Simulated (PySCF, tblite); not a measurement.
# C₂H₆Al₂Cl₃F: geometry, infrared bands and NMR shifts

Aim: predict the infrared bands and NMR shifts of C₂H₆Al₂Cl₃F (`C[CH2][Al@H-]1[Cl+][Al@-]([F])([Cl])[Cl+]1`).

The runs use tblite 0.8.0 and PySCF 2.14.0, with density-fitted response routines of our own; the level of theory stands in each step. All values are computed, except where a source is named. Atoms count from 0, in the outputs and in this text.

### Step 1. The starting structure

14 atoms, charge 0, multiplicity 1; geometry from: force field or distance geometry start.

Bonds of the start (Å): C0–C1 1.49, C1–Al2 1.97, Al2–Cl3 2.21, Cl3–Al4 2.23, Al4–F5 1.80, Al4–Cl6 2.19, Al4–Cl7 2.23, Cl7–Al2 2.23, C0–H8 1.12, C0–H9 1.11, C0–H10 1.11, C1–H11 1.13, C1–H12 1.13, Al2–H13 1.58.

### Step 2. Geometry optimisation with GFN2-xTB

Job settings and geometry (Å):

```
{"job": {"kind": "relax", "xc": "GFN2-xTB", "basis": "xTB"}, "charge": 0, "multiplicity": 1}
C     -2.230800     0.343900     0.663800
C     -0.813400    -0.094200     0.552700
Al    -0.048500     0.038400    -1.257300
Cl     1.453900    -1.566300    -1.516100
Al     2.694600    -0.289600    -0.172600
F      2.115000    -0.266600     1.531400
Cl     4.856400    -0.433700    -0.459600
Cl     1.713200     1.402900    -1.243300
H     -2.513500     0.388300     1.746200
H     -2.900900    -0.402300     0.196300
H     -2.328800     1.337900     0.179700
H     -0.709700    -1.172900     0.873100
H     -0.232000     0.476100     1.334900
H     -1.056300     0.237800    -2.451300
```

On the command line:

```
> OMP_NUM_THREADS=1 python probes_run.py task.json out
```

This one command runs all jobs of the session in turn.

Output:

```text
step      E/eV     max force
  0    -766.21209    2.310
  1    -766.48143    1.841
  2    -766.70105    1.005
  3    -766.73739    0.614
  4    -766.77276    0.589
  5    -766.79385    0.627
  6    -766.83895    0.677
  7    -766.85823    0.433
  8    -766.87986    0.382
  9    -766.90104    0.575
 10    -766.92875    0.622
 11    -766.94864    0.376
 12    -766.96093    0.378
 13    -766.97188    0.355
 14    -766.98388    0.448
 15    -766.99454    0.385
 16    -767.00145    0.248
 17    -767.00715    0.234
 18    -767.01389    0.414
 19    -767.02244    0.456
 20    -767.03032    0.297
 21    -767.03602    0.279
 22    -767.04078    0.247
 23    -767.04665    0.301
 24    -767.05276    0.274
 25    -767.05738    0.168
 26    -767.06105    0.202
 27    -767.06506    0.256
 28    -767.06994    0.331
 29    -767.07549    0.272
 30    -767.08075    0.197
 31    -767.08503    0.190
 32    -767.08874    0.193
 33    -767.09253    0.205
 34    -767.09640    0.221
 35    -767.10049    0.234
 36    -767.10470    0.192
 37    -767.10818    0.189
 38    -767.11016    0.132
 39    -767.11181    0.154
 40    -767.11309    0.115
 41    -767.11456    0.096
 42    -767.11541    0.076
 43    -767.11672    0.106
 44    -767.11806    0.124
 45    -767.11971    0.112
 46    -767.12124    0.111
 47    -767.12276    0.088
 48    -767.12427    0.102
 49    -767.12582    0.126
 50    -767.12725    0.108
 51    -767.12888    0.123
 52    -767.13101    0.159
 53    -767.13518    0.226
 54    -767.13850    0.206
 55    -767.14166    0.131
 56    -767.14456    0.133
 57    -767.14816    0.217
 58    -767.15185    0.231
 59    -767.15441    0.150
 60    -767.15578    0.115
 61    -767.15719    0.091
 62    -767.15896    0.126
 63    -767.16077    0.122
 64    -767.16227    0.078
 65    -767.16333    0.095
 66    -767.16449    0.106
 67    -767.16585    0.134
 68    -767.16701    0.120
 69    -767.16793    0.080
 70    -767.16887    0.106
 71    -767.16992    0.093
 72    -767.17099    0.076
 73    -767.17159    0.057
 74    -767.17202    0.063
 75    -767.17253    0.055
 76    -767.17321    0.064
 77    -767.17421    0.069
 78    -767.17540    0.096
 79    -767.17663    0.125
 80    -767.17770    0.095
 81    -767.17867    0.129
 82    -767.17968    0.109
 83    -767.18093    0.049
 84    -767.18166    0.074
 85    -767.18209    0.056
 86    -767.18297    0.052
 87    -767.18364    0.050
 88    -767.18416    0.051
 89    -767.18448    0.046
 90    -767.18476    0.040
 91    -767.18515    0.057
 92    -767.18572    0.060
 93    -767.18625    0.039
 94    -767.18653    0.034
 95    -767.18670    0.033
 96    -767.18687    0.034
 97    -767.18711    0.033
 98    -767.18736    0.038
 99    -767.18754    0.031
100    -767.18766    0.027
101    -767.18778    0.028
102    -767.18792    0.027
103    -767.18806    0.030
104    -767.18817    0.024
105    -767.18826    0.026
106    -767.18835    0.027
107    -767.18846    0.023
108    -767.18854    0.019
109    -767.18860    0.017
110    -767.18865    0.017
111    -767.18872    0.021
112    -767.18882    0.029
113    -767.18898    0.032
114    -767.18917    0.029
115    -767.18934    0.027
116    -767.18945    0.022
117    -767.18952    0.019
118    -767.18957    0.020
119    -767.18963    0.021
120    -767.18971    0.025
121    -767.18980    0.023
122    -767.18989    0.025
123    -767.19001    0.025
124    -767.19015    0.036
125    -767.19031    0.040
126    -767.19044    0.032
127    -767.19052    0.018
128    -767.19055    0.011
129    -767.19058    0.014
130    -767.19060    0.012
131    -767.19062    0.011
132    -767.19063    0.011
133    -767.19065    0.011
134    -767.19069    0.022
135    -767.19076    0.029
136    -767.19087    0.031
137    -767.19101    0.025
138    -767.19110    0.027
139    -767.19115    0.016
140    -767.19117    0.009
```

Step by step: (not every step is listed)

```csv
step,energy from step 0 (eV),largest force (eV/Å)
0,0.0000,2.3103
1,-0.2693,1.8409
2,-0.4890,1.0054
3,-0.5253,0.6138
4,-0.5607,0.5888
5,-0.5818,0.6270
6,-0.6269,0.6769
7,-0.6461,0.4333
8,-0.6678,0.3824
20,-0.8182,0.2972
32,-0.8767,0.1929
44,-0.9060,0.1242
56,-0.9325,0.1333
68,-0.9549,0.1203
80,-0.9656,0.0952
92,-0.9736,0.0604
104,-0.9761,0.0235
116,-0.9774,0.0216
128,-0.9785,0.0112
135,-0.9787,0.0293
136,-0.9788,0.0310
137,-0.9789,0.0248
138,-0.9790,0.0266
139,-0.9791,0.0158
140,-0.9791,0.0085
```

Distances of close pairs at the start and the end, largest changes first:

```csv
bond,before (Å),after (Å),change (Å)
Al4–Cl6,2.186,2.017,-0.168
Al4–F5,1.800,1.652,-0.148
C0–C1,1.488,1.540,+0.053
Al4–Cl7,2.230,2.197,-0.033
C1–H11,1.130,1.099,-0.031
C0–H8,1.120,1.089,-0.030
C1–H12,1.129,1.099,-0.030
Al2–H13,1.575,1.545,-0.030
```

The end geometry stands in the next job.

### Step 3. Infrared spectrum with GFN2-xTB

Job settings and geometry (Å):

```
{"job": {"kind": "ir", "xc": "GFN2-xTB", "basis": "xTB"}, "charge": 0, "multiplicity": 1}
C     -2.471904     0.385996     0.353901
C     -1.169681    -0.139281     0.986867
Al     0.080042    -0.086827    -0.552101
Cl     1.544651    -1.709342    -0.712489
Al     3.199653    -0.261538    -0.495551
F      3.754843    -0.520318     1.038302
Cl     4.357263    -0.116067    -2.141384
Cl     1.728937     1.358590    -0.294350
H     -3.288184     0.430236     1.073750
H     -2.780600    -0.253402    -0.472842
H     -2.319570     1.385723    -0.052920
H     -1.368611    -1.129492     1.419096
H     -0.921216     0.500730     1.845173
H     -0.346301     0.154517    -2.017618
```

Output:

```text
mode    cm-1     km/mol
  1      20.8      0.08
  2      25.7      0.08
  3      70.2      0.05
  4      86.8      0.19
  5      99.8      3.12
  6     109.1      0.77
  7     148.1      6.52
  8     157.2     14.51
  9     161.9     13.73
 10     178.4      2.94
 11     210.0     11.80
 12     254.3      0.02
 13     325.6     54.90
 14     337.3     52.11
 15     368.3     51.92
 16     512.7     15.28
 17     552.7    163.87
 18     591.3    270.65
 19     613.7     27.12
 20     649.2    335.25
 21     786.8    116.65
 22     905.3      4.38
 23     967.7     27.42
 24    1022.0     11.45
 25    1213.9      3.38
 26    1234.2      6.49
 27    1411.3      1.16
 28    1458.1      9.73
 29    1502.1      1.94
 30    1505.1      1.77
 31    1783.2    148.38
 32    2872.4     27.93
 33    2894.6     19.44
 34    2989.7     42.75
 35    2995.4     55.55
 36    3008.1     22.13
```

Which atoms move in the most intense modes:

```csv
cm⁻¹,km/mol,atoms
326,54.9,"Cl3 30 %, Cl7 25 %, Al4 20 %, Cl6 11 %"
337,52.1,"Cl7 34 %, Al2 27 %, Al4 22 %"
553,163.9,"Al4 49 %, Cl6 36 %, F5 12 %"
591,270.6,"H13 47 %, H11 15 %, H12 12 %, C1 11 %"
649,335.2,"H13 56 %, Al2 27 %"
787,116.7,"Al4 49 %, F5 48 %"
1783,148.4,H13 97 %
2995,55.5,"H8 54 %, H9 27 %, H10 10 %"
```

### Step 4. Nuclear shieldings: PBE0/pcSseg-1

Same as in step 3 but for these lines:

```diff
@@ -1,2 +1,2 @@
-{"job": {"kind": "ir", "xc": "GFN2-xTB", "basis": "xTB"}, "charge": 0, "multiplicity": 1}
+{"job": {"kind": "nmr", "xc": "PBE0", "basis": "pcSseg-1"}, "charge": 0, "multiplicity": 1}
 C     -2.471904     0.385996     0.353901
```

With the program's defaults for keys left out, this is: GIAO PBE0/pcSseg-1 NMR shielding, non-relativistic, gas phase.

Output:

```text
coarse grid: 15104 points
cycle   1  E = -2044.3043245096  dE =  7.434e-01  |g| = 7.448e-01  |ddm| = 3.483e+00
cycle   2  E = -2044.1875168919  dE =  1.168e-01  |g| = 1.148e+00  |ddm| = 1.479e+00
cycle   3  E = -2044.4163274166  dE = -2.288e-01  |g| = 1.024e-01  |ddm| = 8.749e-01
cycle   4  E = -2044.4181926620  dE = -1.865e-03  |g| = 3.712e-02  |ddm| = 1.154e-01
cycle   5  E = -2044.4184502398  dE = -2.576e-04  |g| = 8.455e-03  |ddm| = 3.291e-02
cycle   6  E = -2044.4184664997  dE = -1.626e-05  |g| = 2.267e-03  |ddm| = 9.773e-03
cycle   7  E = -2044.4184675430  dE = -1.043e-06  |g| = 5.367e-04  |ddm| = 2.172e-03
final grid: 125272 points
cycle   8  E = -2044.4670254723  dE = -4.198e-05  |g| = 7.128e-03  |ddm| = 1.876e-02
cycle   9  E = -2044.4670215056  dE =  3.967e-06  |g| = 7.494e-03  |ddm| = 1.138e-02
cycle  10  E = -2044.4670352699  dE = -1.376e-05  |g| = 9.296e-04  |ddm| = 6.635e-03
cycle  11  E = -2044.4670354444  dE = -1.745e-07  |g| = 1.681e-04  |ddm| = 8.767e-04
cycle  12  E = -2044.4670354500  dE = -5.672e-09  |g| = 4.811e-05  |ddm| = 1.602e-04
cycle  13  E = -2044.4670354504  dE = -4.102e-10  |g| = 1.474e-05  |ddm| = 4.111e-05
converged SCF energy = -2044.4670354504

GIAO shielding tensors (ppm)
atom      isotropic    diamagn.    paramagn.     s11        s22        s33       span
  0 C      174.267     247.200     -72.934    168.077    171.489    183.235     15.158
  1 C      181.784     250.450     -68.666    173.622    183.193    188.538     14.917
  2 Al     412.994     797.414    -384.420    347.907    360.747    530.328    182.421
  3 Cl     877.108    1152.427    -275.320    788.069    884.343    958.911    170.843
  4 Al     478.884     795.021    -316.137    412.593    448.219    575.841    163.248
  5 F      322.732     466.518    -143.786    275.821    297.710    394.665    118.845
  6 Cl     966.745    1147.789    -181.044    914.356    915.473   1070.406    156.050
  7 Cl     882.621    1152.883    -270.262    790.099    888.134    969.631    179.532
  8 H       30.029      27.709       2.320     24.744     27.295     38.049     13.306
  9 H       30.645      29.618       1.027     25.864     29.234     36.839     10.975
 10 H       30.769      29.958       0.811     25.723     29.989     36.594     10.872
 11 H       31.002      31.286      -0.284     25.992     29.983     37.031     11.039
 12 H       30.973      31.695      -0.722     26.399     30.025     36.495     10.097
 13 H       27.298      30.504      -3.206     23.587     25.702     32.604      9.018
```

Run time: 64 s. Hardware: 1 thread of Arm Neoverse N1, shared host; peak memory 0.85 GiB.

The references, computed at this level on geometries of the same kind, shield at (ppm): 1H TMS 31.72, 13C TMS 186.9, 19F CFCl3 170.9, 27Al AlH4- 490.0, 35Cl HCl 950. Their shielding less the atom's gives the shift. The references are single molecules in the gas phase, so shifts against H2O, NH3, PH3, H3PO4 or CFCl3 are not on the usual liquid scales and can be off by tens of ppm. Shifts against hydride references such as AlH4− lie on their own scale. Atoms listed in one row are averaged.

```csv
atoms,environment,σ (ppm),δ (ppm)
C0,methyl carbon,174.3,12.7
C1,sp3 CH2 bonded to Al,181.8,5.1
H13,"hydrogen on an aluminium bonded to C, 2 Cl, in a 4-membered ring",27.30,4.42
"H8, H9, H10",hydrogen on a methyl carbon,30.48,1.24
"H11, H12",hydrogen on an sp3 CH2 bonded to Al,30.99,0.73
Al2,"aluminium bonded to C, 2 Cl, H, in a 4-membered ring",413.0,77.0
Al4,"aluminium bonded to 3 Cl, F, in a 4-membered ring",478.9,11.1
"Cl3, Cl7","chlorine bonded to 2 Al, in a 4-membered ring",880,70
Cl6,chlorine bonded to Al,967,-17
F5,fluorine bonded to Al,322.7,-151.8
```

Charges from the same density, by scheme (e):

```csv
atoms,Mulliken,IAO,Hirshfeld,ESP fit
C0,-0.32,-0.40,-0.12,0.19
C1,-0.63,-0.61,-0.22,-0.04
Al2,0.84,0.77,0.39,0.48
"Cl3, Cl7",-0.32,-0.22,-0.02,-0.16
Al4,1.08,1.10,0.47,0.82
F5,-0.49,-0.57,-0.31,-0.41
Cl6,-0.31,-0.33,-0.17,-0.26
```

Mayer bond orders: C0–C1 1.01, C1–Al2 0.89, Al2–Cl3 0.53, Cl3–Al4 0.56, Al4–F5 0.90, Al4–Cl6 1.07, Al4–Cl7 0.58, Cl7–Al2 0.51.

### Step 5. Summary of results

| quantity | value |
| --- | --- |
| strongest single infrared mode (GFN2-xTB) | 649 cm⁻¹, 335 km/mol |
| zero-point energy (GFN2-xTB) | 48.6 kcal/mol |
| 13C shifts against TMS (PBE0/pcSseg-1) | 12.7, 5.1 ppm |
| 1H shifts against TMS (PBE0/pcSseg-1, means over atoms taken as alike) | 4.42, 1.24, 0.73 ppm |
| 27Al shifts against AlH4- (PBE0/pcSseg-1) | 77.0, 11.1 ppm |
| 35Cl shifts against HCl (PBE0/pcSseg-1, means over atoms taken as alike) | 70, -17 ppm |
| 19F shifts against CFCl3 (PBE0/pcSseg-1) | -151.8 ppm |

In words: Relaxing lowered the energy by 0.979 eV in 140 steps; the close pair that moved most is Al4–Cl6, from 2.186 to 2.017 Å. No mode is imaginary among the 36: a minimum at this level. The strongest single mode, at 649 cm⁻¹, moves mainly H13. GFN2-xTB is a fitted tight-binding method: band positions and strengths are rough. Its intensities can rank the bands wrongly.
